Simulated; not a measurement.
# SnC5: one candidate of a structure search

Aim: relax a trial structure of SnC5 and see where it ends.

Program: an electronic-structure code. Level of theory: DFT PBE, scalar-relativistic, plane waves, PAW. These are calculated values, not measurements.

2 further runs of the same task are left out: 1 that didn't finish, 1 set aside as unsound or not needed.

### Step 1. The structure to begin with

It takes space group P6/mmm (No. 191, hexagonal). Conventional cell: a = 5.245 Å, b = 5.245 Å, c = 4.157 Å, α = 90.00°, β = 90.00°, γ = 120.00°. Around Sn (site symmetry 6/mmm) lie 18 C at 3.03 to 3.35 Å. C (site symmetry -6m2) has 9 C at 2.57 to 3.03 Å and 3 Sn at 3.03 Å as nearest neighbours. C (site symmetry mmm) has 8 C at 2.57 to 2.62 Å and 4 Sn at 3.35 Å as nearest neighbours.

Structure file:

```cif
data_structure
_symmetry_space_group_name_H-M 'P6/mmm'
_symmetry_Int_Tables_number 191
_cell_length_a 5.2454
_cell_length_b 5.2454
_cell_length_c 4.1569
_cell_angle_alpha 90.000
_cell_angle_beta 90.000
_cell_angle_gamma 120.000
_cell_volume 99.05
loop_
_atom_site_label
_atom_site_type_symbol
_atom_site_symmetry_multiplicity
_atom_site_Wyckoff_symbol
_atom_site_fract_x
_atom_site_fract_y
_atom_site_fract_z
_atom_site_occupancy
Sn1 Sn 1 a 0.00000 0.00000 0.00000 1
C1 C 2 c 0.33333 0.66667 0.00000 1
C2 C 3 g 0.50000 0.00000 0.50000 1
```

The cell is invented: species swapped into a database cell of SmCo5 (P6/mmm, No. 191), with Sn on the Sm sites and C on the Co sites. Lengths come from tabulated atomic sizes and are only a guess.

### Step 2. A first look at the guess

File input.yaml:

```yaml
crystal:
  lattice:
    - [5.24544352, 0.0, 0.0]
    - [-2.62272176, 4.54268735, 0.0]
    - [0.0, 0.0, 4.1569249]
  atoms:
    - { symbol: Sn, position: [0.0, 0.0, 0.0] }
    - { symbol: C, position: [0.33333333, 0.66666667, 0.0] }
    - { symbol: C, position: [0.66666667, 0.33333333, 0.0] }
    - { symbol: C, position: [0.5, 0.0, 0.5] }
    - { symbol: C, position: [0.5, 0.5, 0.5] }
    - { symbol: C, position: [0.0, 0.5, 0.5] }
basis:
  ecutwfc: 420
kpoints:
  mp_grid: { grid: [6, 6, 4] }
hamiltonian:
  xc: pbe
scf:
  occupations: { method: gaussian, width: 0.1 }
  lower_state_search: "off"
output:
  forces: true
  stress: true
  eigenvalues: true
```

On the command line:

```bash
$ dft run input.yaml --threads 1 --pin off --max-ram 2560MiB --backend cpu --events-out ev --progress --plain --runs-dir out
```

What it wrote, shortened:

```text
[...]
SCF converged after 6 iterations
Free energy (F): -7252.615468 eV
[...]
E sigma→0 (E₀):  -7252.604466 eV
Entropy (-TS):   -0.022004 eV (-3.667 meV/atom)
Fermi energy:    4.656368 eV
[...]
--- Forces (eV/Å), atoms counted from 1 ---
  atom   1  Sn     0.00000000     0.00000000     0.00000000
  atom   2  C     -0.00000000     0.00000000    -0.00000000
  atom   3  C      0.00000000    -0.00000000     0.00000000
  atom   4  C      0.00000000     0.00000000     0.00000000
  atom   5  C      0.00000000    -0.00000000     0.00000000
  atom   6  C      0.00000000     0.00000000     0.00000000
[...]
--- Stress (GPa, compression-positive) ---
      -20.072667       0.000000       0.000000
        0.000000     -20.072667       0.000000
        0.000000       0.000000     -24.552521
  P = ⅓ Tr σ = -21.5660 GPa (-215.660 kbar)
--- Band table (eV; the first three rows and the last of 21) ---
  k-point 0: bands = ["-16.8940", "-16.8618", "-16.8618", "-16.8229", "-16.8229", "-7.5857", "-3.6858", "-3.0421", "-3.0421", "-2.3632", "-0.4252", "1.1041", "1.6428", "1.6428", "2.8714", "4.3618", "4.3618", "4.9924", "5.3249", "5.3249", "5.8660", "5.8660", "7.3024"]
[...]
```

Wall time 4.9 s (1 thread of Arm Neoverse N1, shared host); peak memory 0.34 GiB.

From the probe: pressure -21.6 GPa, largest force 0.00 eV/Å, gap on this mesh none (metal). A guess like this is first relaxed loosely on the coarse mesh.

### Step 3. Coarse relaxation

Changes to input.yaml since step 2:

```diff
@@ -25 +25,6 @@
   eigenvalues: true
+relax:
+  adjacent_minimum: "off"
+  f_tol: 0.04
+  max_steps: 70
+  cell: { stress_tol: 0.4 }
```

On the command line:

```bash
$ dft run input.yaml --threads 1 --pin off --max-ram 2560MiB --backend cpu --events-out ev --progress --plain --runs-dir out
```

What it wrote:

```text
Warning: RAYON_NUM_THREADS=1 ignored (pool sized by the plan → 1); use --threads N
Engine: dft, aarch64-unknown-linux-gnu
Pseudopotentials: kind: paw
Pseudopotential: Sn, paw, valence charge 14, recommended cutoff 420 eV (normal), Sn.paw
Pseudopotential: C, paw, valence charge 4, recommended cutoff 420 eV (normal), C.paw
Functional definition: PBE
  parameter kappa = 0.804
  parameter beta = 0.06672455060314922
  exchange = pbe_x(kappa = kappa, mu = beta*pi^2/3)
  correlation = pbe_c(beta = beta)
Crystal: 6 atoms, lattice volume = 99.053 Å³
Basis set: ecut = 420 eV, 1915 PW (Γ), exchange–correlation on 72×72×60 points (8 copies of the dense FFT grid, shifted against one another)
Bands: 23, of which v1, the nominal top of the filled ones, is band 17 counted from 1 (16 counted from 0)
Symmetry: 24 space group operations
Space group: P6/mmm (ITA 191), of the structure as read, at distance tolerance 4.6e-5 Å
k-points: 21 of 144
Non-local potential: Sn, projectors of the file, l = 0: 2, l = 1: 2, l = 2: 2, l = 3: 2
Non-local potential: C, projectors of the file, l = 0: 2, l = 1: 2, l = 2: 1
PAW form: soft (Blöchl's): semilocal exchange-correlation on the pseudo side does not see the compensation charge
PAW one-centre angular grid: Sn, 590 points (default); XC on 64 Gauss nodes
PAW one-centre angular grid: C, 110 points (default); XC on 64 Gauss nodes
Initial density: superposition of atomic densities (neutral atoms: chi_scale 0, normalization atom), corrected by the library's trained network
Initial wavefunctions: pseudopotential atomic-orbital guess
Functional: x = pbe(κ = 0.804, μ = 0.2195149727645171), c = pbe(β = 0.06672455060314922)
SCF iter   1: F=—  HF=-7252.616674 eV  |F-HF|=—  |Δ(HF+E_count)|=         —  Δρ=2.71e-3  dr2=5.63e-3  ethr=1.77e-3  ⟨swp⟩=5.0  Hψ=1999  notcnv=0
preconditioner: auto → Kerker (q_TF=auto, 2.283 Å⁻¹)  [metal: Δε(μ)=0.007 eV  Ē_g=11.222 eV  σ=0.100 eV  W_gap=0.04  n_scr=20 (ndim 8)  ℏωp=21.8 eV  f_vac=0.000  D(μ)=4.37/eV (n_scr^D=32)]
SCF iter   2: F=—  HF=-7252.615337 eV  |F-HF|=—  |Δ(HF+E_count)|=   1.34e-3  Δρ=1.68e-3  dr2=1.87e-3  ethr=1.66e-5  ⟨swp⟩=2.0  Hψ=844  notcnv=0
SCF iter   3: F=—  HF=-7252.615521 eV  |F-HF|=—  |Δ(HF+E_count)|=   1.84e-4  Δρ=3.02e-4  dr2=1.26e-4  ethr=5.50e-6  ⟨swp⟩=2.7  Hψ=718  notcnv=0
SCF iter   4: F=—  HF=-7252.615494 eV  |F-HF|=—  |Δ(HF+E_count)|=   2.67e-5  Δρ=1.25e-4  dr2=1.84e-5  ethr=3.70e-7  ⟨swp⟩=2.0  Hψ=770  notcnv=0
SCF iter   5: F=—  HF=-7252.615468 eV  |F-HF|=—  |Δ(HF+E_count)|=   2.63e-5  Δρ=1.98e-5  dr2=4.78e-7  ethr=5.42e-8  ⟨swp⟩=2.0  Hψ=802  notcnv=0
SCF iter   6: F=-7252.615468 eV  HF=-7252.615468 eV  |F-HF|=2.29e-9  |Δ(HF+E_count)|=   9.63e-8  Δρ=4.49e-6  dr2=3.21e-8  ethr=2.94e-10  ⟨swp⟩=7.6  Hψ=2259  notcnv=0
SCF 1 converged in 6 iterations: F = -7252.615468 eV  dr2 = 3.21e-8
relax step   1: F+E_penalty+E_count = -7252.61546793 eV  Δ(F+E_penalty+E_count) = +0.000e0 eV  max|allowed force component| = 1.573e-16 eV/Å  Δτ_max = 0.0000 Å  P = -21.566 GPa  Ω = 99.053 Å³  (6 SCF iters, dr2 threshold 1.00e-7 eV, accepted)
Crystal: 6 atoms, lattice volume = 86.814 Å³
Basis set: ecut = 420 eV, 1699 PW (Γ), exchange–correlation on 72×72×60 points (8 copies of the dense FFT grid, shifted against one another)
Initial density: handed on by an earlier stage of this run
Initial wavefunctions: those handed on with the density
iter 1 solved again at ethr=2.14e-5 eV; its pass at ethr=3.10e-3 eV (dr2=7.29e-3 eV) is discarded
SCF iter   1: F=—  HF=-7254.270649 eV  |F-HF|=—  |Δ(HF+E_count)|=         —  Δρ=2.60e-3  dr2=6.93e-3  ethr=2.14e-5  ⟨swp⟩=1.9  Hψ=3042  notcnv=0
preconditioner: auto → Kerker (q_TF=auto, 2.334 Å⁻¹)  [metal: Δε(μ)=0.024 eV  Ē_g=11.569 eV  σ=0.100 eV  W_gap=0.13  n_scr=20 (ndim 8)  ℏωp=23.2 eV  f_vac=0.000  D(μ)=5.25/eV (n_scr^D=58)]
SCF iter   2: F=—  HF=-7254.270195 eV  |F-HF|=—  |Δ(HF+E_count)|=   4.54e-4  Δρ=1.44e-3  dr2=2.05e-3  ethr=2.04e-5  ⟨swp⟩=1.0  Hψ=484  notcnv=0
SCF iter   3: F=—  HF=-7254.269963 eV  |F-HF|=—  |Δ(HF+E_count)|=   2.33e-4  Δρ=2.26e-4  dr2=4.89e-5  ethr=6.02e-6  ⟨swp⟩=2.6  Hψ=740  notcnv=0
SCF iter   4: F=—  HF=-7254.269958 eV  |F-HF|=—  |Δ(HF+E_count)|=   4.93e-6  Δρ=5.43e-5  dr2=2.02e-6  ethr=1.44e-7  ⟨swp⟩=2.0  Hψ=826  notcnv=0
iter 5 did not close the SCF: its close was put off for the readings that it lacked (scf_convergence_deferred on its scf_iter line)
SCF iter   5: F=-7254.269958 eV  HF=-7254.269958 eV  |F-HF|=9.77e-9  |Δ(HF+E_count)|=   4.21e-7  Δρ=1.51e-5  dr2=3.46e-7  ethr=5.94e-9  ⟨swp⟩=2.0  Hψ=750  notcnv=0
SCF iter   6: F=-7254.269958 eV  HF=-7254.269958 eV  |F-HF|=7.54e-9  |Δ(HF+E_count)|=   6.82e-8  Δρ=5.46e-6  dr2=4.90e-8  ethr=1.02e-9  ⟨swp⟩=3.0  Hψ=1820  notcnv=0
SCF 2 converged in 6 iterations: F = -7254.269958 eV  dr2 = 4.90e-8
relax step   2: F+E_penalty+E_count = -7254.26995822 eV  Δ(F+E_penalty+E_count) = -1.654e0 eV  max|allowed force component| = 1.581e-16 eV/Å  Δτ_max = 0.0000 Å  P = -20.624 GPa  Ω = 86.814 Å³  energy of the carried Pulay correction = +1.525e-2 eV  (6 SCF iters, dr2 threshold 6.00e-7 eV, accepted)
Crystal: 6 atoms, lattice volume = 76.792 Å³
Basis set: ecut = 420 eV, 1507 PW (Γ), exchange–correlation on 72×72×60 points (8 copies of the dense FFT grid, shifted against one another)
iter 1 solved again at ethr=1.82e-5 eV; its pass at ethr=3.10e-3 eV (dr2=6.19e-3 eV) is discarded
SCF iter   1: F=—  HF=-7255.542492 eV  |F-HF|=—  |Δ(HF+E_count)|=         —  Δρ=2.89e-3  dr2=6.17e-3  ethr=1.82e-5  ⟨swp⟩=2.0  Hψ=3040  notcnv=0
preconditioner: auto → Kerker (q_TF=auto, 2.382 Å⁻¹)  [metal: Δε(μ)=0.030 eV  Ē_g=11.945 eV  σ=0.100 eV  W_gap=0.16  n_scr=20 (ndim 8)  ℏωp=24.7 eV  f_vac=0.000  D(μ)=5.09/eV (n_scr^D=58)]
SCF iter   2: F=—  HF=-7255.542009 eV  |F-HF|=—  |Δ(HF+E_count)|=   4.83e-4  Δρ=1.63e-3  dr2=2.00e-3  ethr=1.81e-5  ⟨swp⟩=1.0  Hψ=483  notcnv=0
SCF iter   3: F=—  HF=-7255.541768 eV  |F-HF|=—  |Δ(HF+E_count)|=   2.41e-4  Δρ=2.28e-4  dr2=2.76e-5  ethr=5.87e-6  ⟨swp⟩=2.3  Hψ=687  notcnv=0
SCF iter   4: F=—  HF=-7255.541781 eV  |F-HF|=—  |Δ(HF+E_count)|=   1.28e-5  Δρ=3.59e-5  dr2=1.72e-6  ethr=8.11e-8  ⟨swp⟩=2.3  Hψ=738  notcnv=0
iter 5 did not close the SCF: its close was put off for the readings that it lacked (scf_convergence_deferred on its scf_iter line)
SCF iter   5: F=-7255.541781 eV  HF=-7255.541781 eV  |F-HF|=1.10e-7  |Δ(HF+E_count)|=   5.50e-8  Δρ=1.50e-5  dr2=2.90e-7  ethr=5.05e-9  ⟨swp⟩=2.1  Hψ=802  notcnv=0
SCF iter   6: F=-7255.541781 eV  HF=-7255.541781 eV  |F-HF|=9.21e-9  |Δ(HF+E_count)|=   1.64e-8  Δρ=5.34e-6  dr2=2.59e-8  ethr=8.54e-10  ⟨swp⟩=3.2  Hψ=1885  notcnv=0
SCF 3 converged in 6 iterations: F = -7255.541781 eV  dr2 = 2.59e-8
relax step   3: F+E_penalty+E_count = -7255.54178130 eV  Δ(F+E_penalty+E_count) = -1.272e0 eV  max|allowed force component| = 1.534e-16 eV/Å  Δτ_max = 0.0000 Å  P = -17.799 GPa  Ω = 76.792 Å³  energy of the carried Pulay correction = +2.925e-2 eV  (6 SCF iters, dr2 threshold 6.00e-7 eV, accepted)
[... from here on, the SCF cycles and remarks between the steps are left out ...]
relax step   4: F+E_penalty+E_count = -7256.43365649 eV  Δ(F+E_penalty+E_count) = -8.919e-1 eV  max|allowed force component| = 4.780e-17 eV/Å  Δτ_max = 0.0000 Å  P = -11.894 GPa  Ω = 68.358 Å³  energy of the carried Pulay correction = +4.228e-2 eV  (6 SCF iters, dr2 threshold 6.00e-7 eV, accepted)
relax step   5: F+E_penalty+E_count = -7257.04768950 eV  Δ(F+E_penalty+E_count) = -6.140e-1 eV  max|allowed force component| = 8.172e-17 eV/Å  Δτ_max = 0.0000 Å  P = -7.633 GPa  Ω = 63.437 Å³  energy of the carried Pulay correction = +5.023e-2 eV  (6 SCF iters, dr2 threshold 6.00e-7 eV, accepted)
relax step   6: F+E_penalty+E_count = -7257.90920241 eV  Δ(F+E_penalty+E_count) = -8.615e-1 eV  max|allowed force component| = 3.392e-17 eV/Å  Δτ_max = 0.0000 Å  P = -6.336 GPa  Ω = 60.104 Å³  energy of the carried Pulay correction = +5.570e-2 eV  (6 SCF iters, dr2 threshold 6.00e-7 eV, accepted)
relax step   7: F+E_penalty+E_count = -7258.82883076 eV  Δ(F+E_penalty+E_count) = -9.196e-1 eV  max|allowed force component| = 2.352e-17 eV/Å  Δτ_max = 0.0000 Å  P = -4.175 GPa  Ω = 57.310 Å³  energy of the carried Pulay correction = +6.037e-2 eV  (6 SCF iters, dr2 threshold 6.00e-7 eV, accepted)
relax step   8: F+E_penalty+E_count = -7259.67946444 eV  Δ(F+E_penalty+E_count) = -8.506e-1 eV  max|allowed force component| = 1.557e-16 eV/Å  Δτ_max = 0.0000 Å  P = -4.672 GPa  Ω = 54.754 Å³  energy of the carried Pulay correction = +6.475e-2 eV  (6 SCF iters, dr2 threshold 6.00e-7 eV, accepted)
relax step   9: F+E_penalty+E_count = -7260.04502031 eV  Δ(F+E_penalty+E_count) = -3.656e-1 eV  max|allowed force component| = 4.934e-17 eV/Å  Δτ_max = 0.0000 Å  P = +5.225 GPa  Ω = 51.627 Å³  energy of the carried Pulay correction = +7.050e-2 eV  (6 SCF iters, dr2 threshold 6.00e-7 eV, accepted)
relax step  10: F+E_penalty+E_count = -7260.06444104 eV  Δ(F+E_penalty+E_count) = -1.942e-2 eV  max|allowed force component| = 1.727e-16 eV/Å  Δτ_max = 0.0000 Å  P = -2.128 GPa  Ω = 53.691 Å³  energy of the carried Pulay correction = +6.638e-2 eV  (6 SCF iters, dr2 threshold 6.00e-7 eV, accepted)
relax step  11: F+E_penalty+E_count = -7260.07087547 eV  Δ(F+E_penalty+E_count) = -6.434e-3 eV  max|allowed force component| = 4.163e-16 eV/Å  Δτ_max = 0.0000 Å  P = -0.137 GPa  Ω = 53.062 Å³  energy of the carried Pulay correction = +6.763e-2 eV  (6 SCF iters, dr2 threshold 6.00e-7 eV, accepted)
relax step  12: F+E_penalty+E_count = -7260.05598186 eV  Δ(F+E_penalty+E_count) = +1.489e-2 eV  max|allowed force component| = 4.595e-16 eV/Å  Δτ_max = 0.0000 Å  P = -0.384 GPa  Ω = 53.062 Å³  stress off target by 6.32e-1 GPa  SCF on the basis re-selected at this cell (its energy is not comparable with the rows above)  (6 SCF iters)
relax step  13: F+E_penalty+E_count = -7260.05646469 eV  Δ(F+E_penalty+E_count) = -4.828e-4 eV  max|allowed force component| = 1.511e-16 eV/Å  Δτ_max = 0.0000 Å  P = +0.005 GPa  Ω = 52.947 Å³  energy of the carried Pulay correction = +3.253e-4 eV  (6 SCF iters, dr2 threshold 6.00e-7 eV, accepted)
iter 1 solved again at ethr=5.52e-8 eV; its pass at ethr=3.10e-3 eV (dr2=1.88e-5 eV) is discarded
SCF iter   1: F=—  HF=-7260.056042 eV  |F-HF|=—  |Δ(HF+E_count)|=         —  Δρ=1.04e-5  dr2=8.13e-9  ethr=5.52e-8  ⟨swp⟩=3.6  Hψ=3396  notcnv=0
preconditioner: auto → none  [metal: Δε(μ)=0.011 eV  Ē_g=14.269 eV  σ=0.100 eV  W_gap=0.06  n_scr=8 (ndim 8)  ℏωp=29.8 eV  f_vac=0.000  D(μ)=4.23/eV (n_scr^D=44)]
SCF iter   2: F=—  HF=-7260.056093 eV  |F-HF|=—  |Δ(HF+E_count)|=   5.12e-5  Δρ=5.31e-6  dr2=1.77e-9  ethr=2.39e-11  ⟨swp⟩=2.6  Hψ=865  notcnv=0
iter 3 did not close the SCF: its close was put off for the readings that it lacked (scf_convergence_deferred on its scf_iter line)
SCF iter   3: F=-7260.056093 eV  HF=-7260.056093 eV  |F-HF|=8.91e-11  |Δ(HF+E_count)|=   7.54e-9  Δρ=6.78e-7  dr2=6.46e-11  ethr=5.22e-12  ⟨swp⟩=2.0  Hψ=736  notcnv=0
iter 4 did not close the SCF: its close was put off for the readings that it lacked (scf_convergence_deferred on its scf_iter line)
SCF iter   4: F=-7260.056093 eV  HF=-7260.056093 eV  |F-HF|=1.82e-12  |Δ(HF+E_count)|=  1.09e-10  Δρ=1.06e-7  dr2=2.10e-12  ethr=1.00e-12  ⟨swp⟩=1.0  Hψ=483  notcnv=0
iter 5 did not close the SCF: its close was put off for the readings that it lacked (scf_convergence_deferred on its scf_iter line)
SCF iter   5: F=-7260.056093 eV  HF=-7260.056093 eV  |F-HF|=3.64e-12  |Δ(HF+E_count)|=  5.46e-12  Δρ=2.94e-8  dr2=2.74e-13  ethr=1.00e-12  ⟨swp⟩=1.0  Hψ=483  notcnv=0
iter 6 did not close the SCF: its close was put off for the readings that it lacked (scf_convergence_deferred on its scf_iter line)
SCF iter   6: F=-7260.056093 eV  HF=-7260.056093 eV  |F-HF|=1.82e-12  |Δ(HF+E_count)|=  1.82e-12  Δρ=8.05e-9  dr2=3.06e-14  ethr=1.00e-12  ⟨swp⟩=1.0  Hψ=483  notcnv=0
SCF iter   7: F=-7260.056093 eV  HF=-7260.056093 eV  |F-HF|=2.73e-12  |Δ(HF+E_count)|=  1.82e-12  Δρ=3.07e-9  dr2=5.31e-15  ethr=1.00e-12  ⟨swp⟩=1.0  Hψ=1050  notcnv=0
SCF 14 converged in 7 iterations: F = -7260.056093 eV  dr2 = 5.31e-15
relax step  14: F+E_penalty+E_count = -7260.05609282 eV  Δ(F+E_penalty+E_count) = +3.719e-4 eV  max|allowed force component| = 1.696e-16 eV/Å  Δτ_max = 0.0000 Å  P = -0.000 GPa  Ω = 52.947 Å³  stress off target by 9.15e-3 GPa  SCF on the basis re-selected at this cell (its energy is not comparable with the rows above)  (7 SCF iters)
basis re-selected at this cell: Δ(F+E_penalty+E_count) = +3.719e-4 eV, ΔP = -0.005 GPa vs the last step (what re-selecting the basis moved, of the pressure what is left beyond the Pulay correction that the steps carried, after the strain that the cell walked since its last selection, with what the two solves' SCF thresholds leave and, on support functions, any second-order correction that the steps lacked; it is no measure of the basis error at this ecutwfc). This SCF's stress stands 9.15e-3 GPa from its target on what of the cell is left free (relax.cell.stress_tol is 4.00e-1 GPa) and its largest allowed force component is 1.70e-16 eV/Å (relax.f_tol is 4.00e-2 eV/Å): within both
SCF converged after 7 iterations
Free energy (F): -7260.056093 eV
Harris-Foulkes:  -7260.056093 eV  (|F-HF|=2.73e-12)
Internal energy: -7260.034944 eV  (E = F + TS)
E sigma→0 (E₀):  -7260.045518 eV
Entropy (-TS):   -0.021149 eV (-3.525 meV/atom)
Fermi energy:    13.060448 eV
--- Per-component energies (eV) ---
  E_band       = 61.402850
  E_kinetic    = 597.497327
  E_local      = -877.991859  (includes V_loc(G=0)·N_el)
  E_nonlocal   = 104.605739
  E_hartree    = 501.179669
  E_xc         = -617.649339
  E_vxc        = -387.165161  (∫ρ·V_xc dr)
  E_paw        = -4624.472841  (= ΣΔE_a)
  E_vpaw       = -377.902551  (= ΣTr[D̂ρ^β])
  E_aug_tail   = 0.000018  (compensation charges beyond the density's cutoff)
  E_ewald      = -2343.203657
  E_smearing   = -0.021149  (= −TS)
  E_closure    = 0.000000  (closes the sum)
  Σ components = -7260.056093   (vs F -7260.056093, Δ=0.00e0)
--- Forces (eV/Å), atoms counted from 1 ---
  atom   1  Sn     0.00000000    -0.00000000     0.00000000
  atom   2  C      0.00000000     0.00000000     0.00000000
  atom   3  C      0.00000000    -0.00000000    -0.00000000
  atom   4  C     -0.00000000     0.00000000    -0.00000000
  atom   5  C     -0.00000000     0.00000000     0.00000000
  atom   6  C     -0.00000000    -0.00000000    -0.00000000
  max |Σ_I F_I| component: 3.70e-17 eV/Å
--- Stress (GPa, compression-positive) ---
       -0.004929      -0.000000      -0.000000
        0.000000      -0.004929      -0.000000
       -0.000000      -0.000000       0.009148
  P = ⅓ Tr σ = -0.0002 GPa (-0.002 kbar)
--- Band table (eV; the first three rows and the last of 21) ---
  k-point 0: bands = ["-9.4656", "-8.6694", "-8.6694", "-8.3664", "-8.3664", "-5.1301", "-0.1817", "1.5820", "1.5820", "5.0600", "5.2602", "5.2602", "10.0418", "12.6387", "12.6387", "14.3422", "14.6820", "14.7815", "15.5058", "15.5058", "17.9756", "17.9756", "18.8205"]
  k-point 1: bands = ["-8.8035", "-8.6597", "-8.6597", "-8.6235", "-8.6235", "-3.9245", "0.9532", "2.6593", "2.6593", "5.1240", "6.3737", "6.6691", "6.6691", "9.6535", "10.8952", "10.8952", "13.6100", "13.6100", "15.3087", "17.0390", "17.0390", "17.0786", "18.4295"]
  k-point 2: bands = ["-8.9365", "-8.9365", "-8.5778", "-8.5778", "-8.1200", "-0.6583", "-0.0726", "3.9555", "4.7089", "5.5512", "5.5512", "6.2003", "6.2003", "9.9423", "9.9423", "10.1788", "11.3086", "11.3086", "11.4949", "15.9213", "16.4182", "16.4182", "18.9422"]
  k-point 20: bands = ["-8.9448", "-8.9448", "-8.5727", "-8.5727", "-8.1046", "0.9598", "0.9598", "1.4548", "1.4548", "4.3317", "5.1481", "9.1475", "9.4888", "9.4888", "10.0101", "10.0101", "11.2309", "13.5834", "13.7657", "13.7657", "14.7469", "15.4936", "18.8636"]
--- Relaxed structure (12 steps of the walk, 12 accepted, 2 SCFs on fresh bases) ---
  F+E_penalty+E_count = -7260.05609282 eV   max|allowed force component| = 1.696e-16 eV/Å   (the final SCF, on the basis selected at the relaxed cell)
  cell:  # Å, volume = 52.9470 Å³
    - [4.8749686468495845, -1.0737960732760996e-32, 4.3848356207652406e-17]
    - [-2.4374843234247923, 4.22184669082439, -2.1924178103826203e-17]
    - [3.474907753690146e-17, 1.3842469354959016e-33, 2.5725687562130397]
  atoms:
    - { symbol: Sn, position: [4.219193802168815e-35, 1.1730738476122497e-34, -1.2128110999054506e-37] }
    - { symbol: C, position: [0.3333333333333333, 0.6666666666666666, 4.4690531115101386e-34] }
    - { symbol: C, position: [0.6666666666666666, 0.3333333333333333, 0.0] }
    - { symbol: C, position: [0.49999999999999994, -1.0781238702996344e-34, 0.5] }
    - { symbol: C, position: [0.5, 0.5, 0.5] }
    - { symbol: C, position: [2.41915447413629e-17, 0.5, 0.5] }
```

It took 75 s on 1 thread of Arm Neoverse N1, shared host; peak memory 0.36 GiB.

Step by step:

```
step  energy from step 1 (eV/cell)  largest force component (eV/Å)  pressure (GPa)  volume (Å³)
   1                        0.0000                          0.0000          -21.57        99.05
   2                       -1.6545                          0.0000          -20.62        86.81
   3                       -2.9263                          0.0000          -17.80        76.79
   4                       -3.8182                          0.0000          -11.89        68.36
   5                       -4.4322                          0.0000           -7.63        63.44
   6                       -5.2937                          0.0000           -6.34        60.10
   7                       -6.2134                          0.0000           -4.18        57.31
   8                       -7.0640                          0.0000           -4.67        54.75
   9                       -7.4296                          0.0000            5.22        51.63
  10                       -7.4490                          0.0000           -2.13        53.69
  11                       -7.4554                          0.0000           -0.14        53.06
  12                       -7.4405                          0.0000           -0.38        53.06
  13                       -7.4410                          0.0000            0.01        52.95
  14                       -7.4406                          0.0000            0.00        52.95
```

Step 1 is the start. Steps 12, 14 each repeat the geometry before them on a plane-wave basis chosen anew, so the energy can jump there without any move.

|  | before | after | change |
| --- | --- | --- | --- |
| a (Å) | 5.245 | 4.875 | -7.1 % |
| b (Å) | 5.245 | 4.875 | -7.1 % |
| c (Å) | 4.157 | 2.573 | -38.1 % |
| volume (Å³/atom) | 16.51 | 8.82 | -46.5 % |
| shortest distance (Å) | 2.572 | 1.907 | -25.9 % |
| space group (0.01 Å) | P6/mmm | P6/mmm | same |

Forces and stress were held to the start's 24 operations: a distortion of lower symmetry was not tested.

(Part 1 of 2 ends here.)
